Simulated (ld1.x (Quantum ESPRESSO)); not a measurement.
# Pseudopotential generation for chromium: PAW, PBE

Aim: build the potential from the settings below, then test how well it stands in for the atom: other configurations, scattering, ghost states and the plane-wave cutoff that it needs.

Program: ld1.x (Quantum ESPRESSO) 7.5. Reference atom: PBE, scalar-relativistic, spherical and spin-unpolarised. All values are calculated.

**1. The atom and the settings**

The settings as typed:

```json
{
  "element": "chromium (Cr, Z = 24)",
  "type": "PAW",
  "frozen core": "[Ne]",
  "valence charge": "14",
  "reference configuration": "3s2 3p6 3d5.5 4s0.5 4p0",
  "partial waves": "3s (bound): rcut 1.35, rcutus 1.60 bohr; 4s (bound): rcut 1.35, rcutus 1.60 bohr; 3p (bound): rcut 1.70, rcutus 2.00 bohr; 4p (bound, empty): rcut 1.70, rcutus 2.00 bohr; 3d (bound): rcut 1.05, rcutus 1.15 bohr; 3d channel at 1.5 Ry: rcut 1.05, rcutus 1.15 bohr",
  "local potential": "all-electron potential smoothed inside 0.85 bohr (lloc = -1)",
  "core correction": "Bessel-smoothed model core inside 1.00 bohr",
  "augmentation charge": "PSQ, inside the norm-conserving radii"
}
```

An earlier all-electron run gives the scale for the radii.

All-electron outer shells of the reference configuration (PBE, scalar-relativistic, ld1.x):

| shell | level (eV) | outermost node (bohr) | outermost maximum (bohr) |
| --- | --- | --- | --- |
| 2s | -665.71 | 0.09 | 0.24 |
| 2p | -559.29 | – | 0.20 |
| 3s | -72.67 | 0.36 | 0.78 |
| 3p | -44.17 | 0.33 | 0.80 |
| 4s | -3.71 | 1.12 | 2.81 |
| 3d | -1.94 | – | 0.85 |
| 4p | -0.87 | 1.26 | 4.15 |

**2. Generating the potential**

Contents of Cr.in:

```
 &input
   title='Cr', zed=24., rel=1, dft='PBE', iswitch=3,
   config='[Ar] 3d5.5 4s0.5 4p0',
   nld=3, rlderiv=2.20, eminld=-7.0, emaxld=5.0, deld=0.02
 /
 &inputp
   pseudotype=3, lpaw=.true., tm=.true., lloc=-1, rcloc=0.85,
   nlcc=.true., new_core_ps=.true., rcore=1.00,
   which_augfun='PSQ', rmatch_augfun_nc=.true.,
   file_pseudopw='Cr.UPF', file_wfcaegen='ae.wfc', file_wfcncgen='nc.wfc', file_beta='beta', file_chi='chi', file_wfcusgen='us.wfc'
 /
6
3S  1  0   2.00   0.00  1.35  1.60  0.0
4S  2  0   0.50   0.00  1.35  1.60  0.0
3P  2  1   6.00   0.00  1.70  2.00  0.0
4P  3  1   0.00   0.00  1.70  2.00  0.0
3D  3  2   5.50   0.00  1.05  1.15  0.0
3D  3  2   0.00   1.50  1.05  1.15  0.0
 &test
   configts(1)='3s2 3p6 3d5.5 4s0.5 4p0'
 /
```

Run with:

```
$ ld1.x < Cr.in > Cr.out
```

The output, Cr.out (without the banner and most projector matrices):

```text
     Program LD1 v.7.5
     --------------------------- All-electron run ----------------------------

     Cr
     scalar relativistic calculation

     atomic number is 24.00
     dft =PBE   lsd =0 sic =0 latt =0  beta=0.20 tr2=1.0E-14
     Exchange-correlation= PBE
                           (   1   4   3   4   0   0   0)
     mesh =1183 r(mesh) =  99.18097 a.u. xmin = -7.00 dx = 0.01250
     1 Ry =  13.60569312 eV, c = 137.03599908

     n l     nl                  e(Ry)          e(Ha)          e(eV)
     1 0     1S 1( 2.00)      -432.1527      -216.0764     -5879.7371
     2 0     2S 1( 2.00)       -48.9290       -24.4645      -665.7136
     2 1     2P 1( 6.00)       -41.1068       -20.5534      -559.2862
     3 0     3S 1( 2.00)        -5.3410        -2.6705       -72.6686
     3 1     3P 1( 6.00)        -3.2464        -1.6232       -44.1689
     3 2     3D 1( 5.50)        -0.1427        -0.0714        -1.9421
     4 0     4S 1( 0.50)        -0.2728        -0.1364        -3.7122
     4 1     4P 1( 0.00)        -0.0643        -0.0321        -0.8745

     final scf error:  3.4E-15 reached in  34 iterations

     Etot =   -2101.005039 Ry,   -1050.502520 Ha,  -28585.629816 eV

     Ekin =    2122.259626 Ry,    1061.129813 Ha,   28874.813193 eV
     Encl =   -5015.905509 Ry,   -2507.952755 Ha,  -68244.871090 eV
     Eh   =     889.972443 Ry,     444.986221 Ha,   12108.691944 eV
     Exc  =     -97.331599 Ry,     -48.665799 Ha,   -1324.263863 eV

     normalization and overlap integrals

     s(1S/1S) =  1.000000  <r> =   0.0636  <r2> =    0.0054  r(max) =   0.0417
     s(2S/2S) =  1.000000  <r> =   0.2931  <r2> =    0.1015  r(max) =   0.2428
     s(2P/2P) =  1.000000  <r> =   0.2598  <r2> =    0.0831  r(max) =   0.1988
     s(3S/3S) =  1.000000  <r> =   0.9034  <r2> =    0.9436  r(max) =   0.7764
     s(3P/3P) =  1.000000  <r> =   0.9691  <r2> =    1.1115  r(max) =   0.7961
     s(3D/3D) =  1.000000  <r> =   1.6429  <r2> =    4.0800  r(max) =   0.8474
     s(4S/4S) =  1.000000  <r> =   3.5284  <r2> =   14.5997  r(max) =   2.8135
     s(4P/4P) =  1.000000  <r> =   5.5750  <r2> =   37.6112  r(max) =   4.1452

     ------------------------ End of All-electron run ------------------------

     --------------------- Generating PAW atomic setup --------------------

      Generating local potential from pseudized AE potential:
      Matching radius rcloc =   0.8500

      Local pseudo, rcloc= 0.858 Estimated cut-off energy=    33.40 Ry

      Computing core charge for nlcc:

       r > 1.01 : true rho core
      Core charge pseudized with two Bessel functions
      Integrated core pseudo-charge :   0.16
      Wfc-us  3S rcutus= 1.603  Estimated cut-off energy=    21.36 Ry
      Wfc-us  4S rcutus= 1.603  Estimated cut-off energy=    43.94 Ry
      Wfc-us  3P rcutus= 2.008  Estimated cut-off energy=    21.58 Ry
      Wfc-us  4P rcutus= 2.008  Estimated cut-off energy=    40.95 Ry
      Wfc-us  3D rcutus= 1.158  Estimated cut-off energy=    84.01 Ry
      Wfc-us  3D rcutus= 1.158  Estimated cut-off energy=    91.12 Ry

     Required augmentation: PSQ   radius:    2.000000

     Q pseudized with Bessel functions
     Expected ecutrho=     371.8149 due to l1=  2   l2=  2

     Estimated PAW energy = -247.477401 Ryd

     The PAW screened D coefficients
     9.10628     5.85566     0.00000     0.00000     0.00000     0.00000
     5.85566     2.93311     0.00000     0.00000     0.00000     0.00000
     0.00000     0.00000    -1.98439     0.84419     0.00000     0.00000
     0.00000     0.00000     0.84419     0.57477     0.00000     0.00000
     0.00000     0.00000     0.00000     0.00000    -0.55609    -0.41442
     0.00000     0.00000     0.00000     0.00000    -0.41442    -0.28732

     The PAW descreened D coefficients (US)
     6.86918     1.04058     0.00000     0.00000     0.00000     0.00000
     1.04058    -0.54838     0.00000     0.00000     0.00000     0.00000
     0.00000     0.00000     9.17584     0.22123     0.00000     0.00000
     0.00000     0.00000     0.22123    -2.27415     0.00000     0.00000
     0.00000     0.00000     0.00000     0.00000     2.85427     2.60768
     0.00000     0.00000     0.00000     0.00000     2.60768     2.39980

     ------------------- End of pseudopotential generation -------------------

     [... the all-electron block is printed once more ...]


     Computing logarithmic derivative in   2.20497
     Computing logarithmic derivative in   2.20497
     Computing the partial wave expansion
     R is outside the sphere for l=    0 j= 0.00
     R is outside the sphere for l=    0 j= 0.00
     R is outside the sphere for l=    1 j= 0.00
     R is outside the sphere for l=    1 j= 0.00
     R is outside the sphere for l=    2 j= 0.00
     R is outside the sphere for l=    2 j= 0.00

     ---------------------- Testing the pseudopotential ----------------------

     Cr
     scalar relativistic calculation

     atomic number is 24.00   valence charge is 14.00
     dft = SLA  PW   PBX  PBC   lsd =0 sic =0 latt =0  beta=0.20 tr2=1.0E-14
     mesh =1183 r(mesh) =  99.18097 xmin = -7.00 dx = 0.01250

     n l     nl             e AE (Ry)        e PS (Ry)    De AE-PS (Ry)
     1 0     3S   1( 2.00)       -5.34104       -5.34121        0.00016
     2 1     3P   1( 6.00)       -3.24635       -3.24652        0.00016
     3 2     3D   1( 5.50)       -0.14274       -0.14288        0.00015
     2 0     4S   1( 0.50)       -0.27284       -0.27293        0.00009
     3 1     4P   1( 0.00)       -0.06427       -0.06439        0.00012

     eps = 1.6E-15  iter = 11

     Etot =   -2101.005039 Ry,   -1050.502520 Ha,  -28585.629816 eV
     Etotps =  -247.477385 Ry,    -123.738692 Ha,   -3367.101349 eV

     Ekin =     199.266913 Ry,      99.633456 Ha,    2711.164467 eV
     Encl =    -497.825504 Ry,    -248.912752 Ha,   -6773.261035 eV
     Ehrt =     148.412665 Ry,      74.206332 Ha,    2019.257174 eV
     Ecxc =     -97.331458 Ry,     -48.665729 Ha,   -1324.261955 eV
     (Ecc =      -0.136790 Ry,      -0.068395 Ha,      -1.861120 eV)

     ---------------------- End of pseudopotential test ----------------------
```

It took 1.9 s on 1 thread of Neoverse-V2, shared host. (Generation and the later configuration tests together.)

All-electron and pseudo partial waves u(r) = r·R(r), from the program's wave files:

```
r (bohr)    4s AE    4s PS
   0.100   0.0375  -0.1703
   0.200   0.1426  -0.3224
   0.300   0.0666  -0.4410
   0.400  -0.0639  -0.5153
   0.500  -0.1703  -0.5409
   0.600  -0.2277  -0.5198
   0.700  -0.2373  -0.4593
   0.800  -0.2097  -0.3704
   0.900  -0.1574  -0.2655
   1.000  -0.0908  -0.1564
   1.100  -0.0177  -0.0520
   1.200   0.0565   0.0422
   1.300   0.1284   0.1243
   1.400   0.1958   0.1954
   1.500   0.2575   0.2576
   1.600   0.3130   0.3130
   1.700   0.3620   0.3620
   1.800   0.4049   0.4049
   1.900   0.4418   0.4418
   2.000   0.4731   0.4731
   2.100   0.4993   0.4993
   2.200   0.5207   0.5207
   2.300   0.5379   0.5379
   2.400   0.5511   0.5511
   2.500   0.5608   0.5608
   2.600   0.5673   0.5673
```

[end of part 1 of 2]
